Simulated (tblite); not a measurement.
# C2H8Sn (SMILES C[CH2][SnH3]): GFN1-xTB

What is the electronic atomisation energy of C2H8Sn at GFN1-xTB? 

The calculation is run with tblite 0.8.0.

10 further runs of the same task are left out: 10 set aside as unsound or not needed.

**1. The system as given**

C2H8Sn has 11 atoms, charge 0, and is taken as a singlet. SMILES: `C[CH2][SnH3]`. The shape comes from GFN2-xTB, which is rough for such elements, and wasn't checked as a minimum.

Bond lengths: C1–C2 1.516 Å, C2–Sn3 2.168 Å, C1–H4 1.087 Å, C1–H5 1.087 Å, C1–H6 1.089 Å, C2–H7 1.089 Å, C2–H8 1.089 Å, Sn3–H9 1.664 Å, Sn3–H10 1.663 Å, Sn3–H11 1.664 Å. Some angles: C1–C2–Sn3 113.5°, C1–C2–H7 110.0°, C1–C2–H8 110.0°, Sn3–C2–H7 108.1°, Sn3–C2–H8 108.1°, C2–C1–H4 111.2°, C2–C1–H5 111.1°, C2–C1–H6 109.9°, C2–Sn3–H9 112.1°, C2–Sn3–H10 112.2°.

**2. Energy and forces at GFN1-xTB**

Contents of start.xyz:

```xyz
11

C     -1.092730     1.030980    -0.260590
C     -0.587160    -0.391240    -0.400240
Sn     1.366680    -0.703550     0.486820
H     -1.177480     1.316660     0.785140
H     -0.424930     1.734480    -0.751850
H     -2.076750     1.121740    -0.717880
H     -1.285920    -1.081870     0.068880
H     -0.527400    -0.662910    -1.452740
H      1.374600    -0.366080     2.116360
H      2.529600     0.271610    -0.193220
H      1.901490    -2.269820     0.319330
```

Contents of job.py:

```python
import json
import numpy as np
from ase.io import read
from tblite.ase import TBLite
from ase.units import Hartree
from ase.units import Debye

atoms = read("start.xyz")
start = atoms.get_positions()

atoms.calc = TBLite(
    method="GFN1-xTB",
    multiplicity=1,
    accuracy=0.1,
    spin_polarization=1.0,
    verbosity=0,
)
print(f"Energy: {atoms.get_potential_energy() / Hartree:.6f} Eh")
print(f"Dipole: {np.linalg.norm(atoms.get_dipole_moment()) / Debye:.4f} D")
print("Charges:", np.round(atoms.get_charges(), 4))
print("Forces (eV/angstrom):")
for a, F in zip(atoms, atoms.get_forces()):
    print(f"{a.symbol:<2} {F[0]:11.6f} {F[1]:11.6f} {F[2]:11.6f}")
json.dump(dict(energy=atoms.get_potential_energy(), forces=atoms.get_forces().tolist(), dipole=atoms.get_dipole_moment().tolist(), charges=atoms.get_charges().tolist(),
               symbols=atoms.get_chemical_symbols(), start=start.tolist(), final=atoms.positions.tolist()), open("results.json", "w"))
```

Launch:

```bash
$ python job.py
```

Log:

```text
Energy: -11.011975 Eh
Dipole: 0.8309 D
Charges: [-0.0787 -0.0754  0.0103  0.0231  0.0231  0.0253  0.0239  0.0238  0.0075
  0.0078  0.0093]
Forces (eV/angstrom):
C     0.006185    0.069675    0.022347
C     0.255655   -0.238434    0.060450
Sn   -0.127511    0.069848   -0.029827
H     0.013625    0.004676    0.096904
H     0.083204    0.043776   -0.037306
H    -0.130503    0.008234   -0.061643
H    -0.011415    0.020551   -0.008134
H    -0.022086    0.017097    0.000841
H    -0.032938    0.004972    0.007232
H    -0.009157    0.026444   -0.033685
H    -0.025057   -0.026838   -0.017177
```

Wall time 2 s (1 thread of Intel Xeon at 2.50GHz (Skylake/Cascade Lake), shared host); peak memory 0.09 GiB.

**3. The C atom: the energy at GFN1-xTB**

Contents of molecule.xyz:

```xyz
1

C      0.000000     0.000000     0.000000
```

Contents of run.py:

```python
import json
import numpy as np
from tblite.interface import Calculator
from tblite.interface import symbols_to_numbers

symbols = list(map(str, np.loadtxt("molecule.xyz", skiprows=2, usecols=0, dtype=str, ndmin=1)))
numbers = np.array(symbols_to_numbers(symbols))
positions = np.loadtxt("molecule.xyz", skiprows=2, usecols=(1, 2, 3), ndmin=2) / 0.529177210903

calculator = Calculator("GFN1-xTB", numbers, positions, charge=0, uhf=2)
calculator.set("accuracy", 0.1)
calculator.add("spin-polarization", 1.0)
result = calculator.singlepoint()

print(f"Total energy: {result.get('energy') * 627.5095:.8f} kcal/mol")
eps = np.atleast_2d(result.get("orbital-energies")) * 27.211386
occ = np.atleast_2d(result.get("orbital-occupations"))
filled = occ.sum(axis=0) if eps.shape[0] == 1 else occ[0]
homo = np.nonzero(filled > 0.5)[0].max()
print("  MO   occupation   energy/eV")
for i in range(max(0, homo - 4), min(eps.shape[1], homo + 5)):
    print(f"{i + 1:4d} {filled[i]:10.4f} {eps[0, i]:12.4f}")
mu = result.get("dipole") * 2.541746
print(f"dipole: {np.linalg.norm(mu):.4f} D, components " + " ".join(f"{c:.4f}" for c in mu))
q = result.get("charges")
print("Charges:", " ".join(f"{s}{i + 1}={c:+.4f}" for i, (s, c) in enumerate(zip(symbols, q))))
out = {k: np.asarray(result.get(k)).tolist() for k in ("energy", "gradient", "charges", "dipole", "orbital-energies", "orbital-occupations")}
out.update(symbols=symbols, positions=(positions * 0.529177210903).tolist())
json.dump(out, open("results.json", "w"))
```

Run the same way, it converges to -1.78467 Eh (log not shown).

**4. The H atom: a single-point energy at GFN1-xTB**

Contents of script.py:

```python
import json
import numpy as np
from ase import Atoms
from tblite.ase import TBLite
from ase.units import kcal, mol as mol_
from ase.units import Debye

atoms = Atoms(
    symbols=["H"],
    positions=[
        [0.000000, 0.000000, 0.000000],
    ],
)
start = atoms.get_positions()

atoms.calc = TBLite(
    method="GFN1-xTB",
    multiplicity=2,
    accuracy=0.1,
    spin_polarization=1.0,
)
print(f"Potential energy: {atoms.get_potential_energy() / (kcal / mol_):.6f} kcal/mol")
print(f"Dipole: {np.linalg.norm(atoms.get_dipole_moment()) / Debye:.4f} D")
print("Charges:", np.round(atoms.get_charges(), 4))
json.dump(dict(energy=atoms.get_potential_energy(), forces=atoms.get_forces().tolist(), dipole=atoms.get_dipole_moment().tolist(), charges=atoms.get_charges().tolist(),
               symbols=atoms.get_chemical_symbols(), start=start.tolist(), final=atoms.positions.tolist()), open("results.json", "w"))
```

Run the same way, it converges to -0.43724 Eh (log not shown).

**5. The Sn atom: a single-point energy at GFN1-xTB**

Contents of job.py:

```python
import json
import numpy as np
from tblite.interface import Calculator

symbols = ["Sn"]
numbers = np.array([50])
positions = np.array([
    [0.000000, 0.000000, 0.000000],
]) / 0.5291772  # angstrom to bohr

tb = Calculator("GFN1-xTB", numbers, positions, charge=0, uhf=2)
tb.set("accuracy", 0.1)
tb.add("spin-polarization", 1.0)
res = tb.singlepoint()

print(f"total energy: {res.get('energy') * 27.211386:.8f} eV")
eps = np.atleast_2d(res.get("orbital-energies")) * 27.211386
occ = np.atleast_2d(res.get("orbital-occupations"))
filled = occ.sum(axis=0) if eps.shape[0] == 1 else occ[0]
homo = np.nonzero(filled > 0.5)[0].max()
print(f"HOMO {eps[0, homo]:.4f} eV")
if homo + 1 < eps.shape[1]:
    print(f"LUMO {eps[0, homo + 1]:.4f} eV, gap {eps[0, homo + 1] - eps[0, homo]:.4f} eV")
mu = res.get("dipole") * 2.541746
print(f"Dipole moment: {np.linalg.norm(mu):.4f} D, components " + " ".join(f"{c:.4f}" for c in mu))
q = res.get("charges")
print("Charges:", " ".join(f"{s}{i + 1}={c:+.4f}" for i, (s, c) in enumerate(zip(symbols, q))))
out = {k: np.asarray(res.get(k)).tolist() for k in ("energy", "gradient", "charges", "dipole", "orbital-energies", "orbital-occupations")}
out.update(symbols=symbols, positions=(positions * 0.529177210903).tolist())
json.dump(out, open("results.json", "w"))
```

Run the same way, it converges to -2.36278 Eh (log not shown).

**6. Summary of results**

At GFN1-xTB:

| quantity | value |
| --- | --- |
| molecule: total energy | -11.01197 Eh |
| molecule: dipole moment | 0.83 D |
| molecule: largest force on an atom | 0.355 eV/Å |
| C atom: total energy | -1.78467 Eh |
| C atom: dipole moment | 0.00 D |
| C atom: HOMO energy (as the program lists it) | -11.29 eV |
| C atom: largest force on an atom | 0.000 eV/Å |
| H atom: total energy | -0.43724 Eh |
| H atom: dipole moment | 0.00 D |
| H atom: largest force on an atom | 0.000 eV/Å |
| Sn atom: total energy | -2.36278 Eh |
| Sn atom: dipole moment | 0.00 D |
| Sn atom: HOMO energy (as the program lists it) | -8.28 eV |
| Sn atom: LUMO energy (as the program lists it) | -2.40 eV |
| Sn atom: largest force on an atom | 0.000 eV/Å |
| electronic atomisation energy | 43.046 eV |

What this shows: Taking the molecule apart into free atoms costs 43.05 eV (4153 kJ/mol), before zero-point energy and without spin-orbit coupling. The largest force (molecule) is 0.35 eV/Å: the shape isn't a stationary point for this species at this level. Tight-binding and semi-empirical models aren't fitted to free atoms, so this value can be far from the true one. Mulliken charges (molecule) run from -0.08 on C1 to +0.03 on H6.
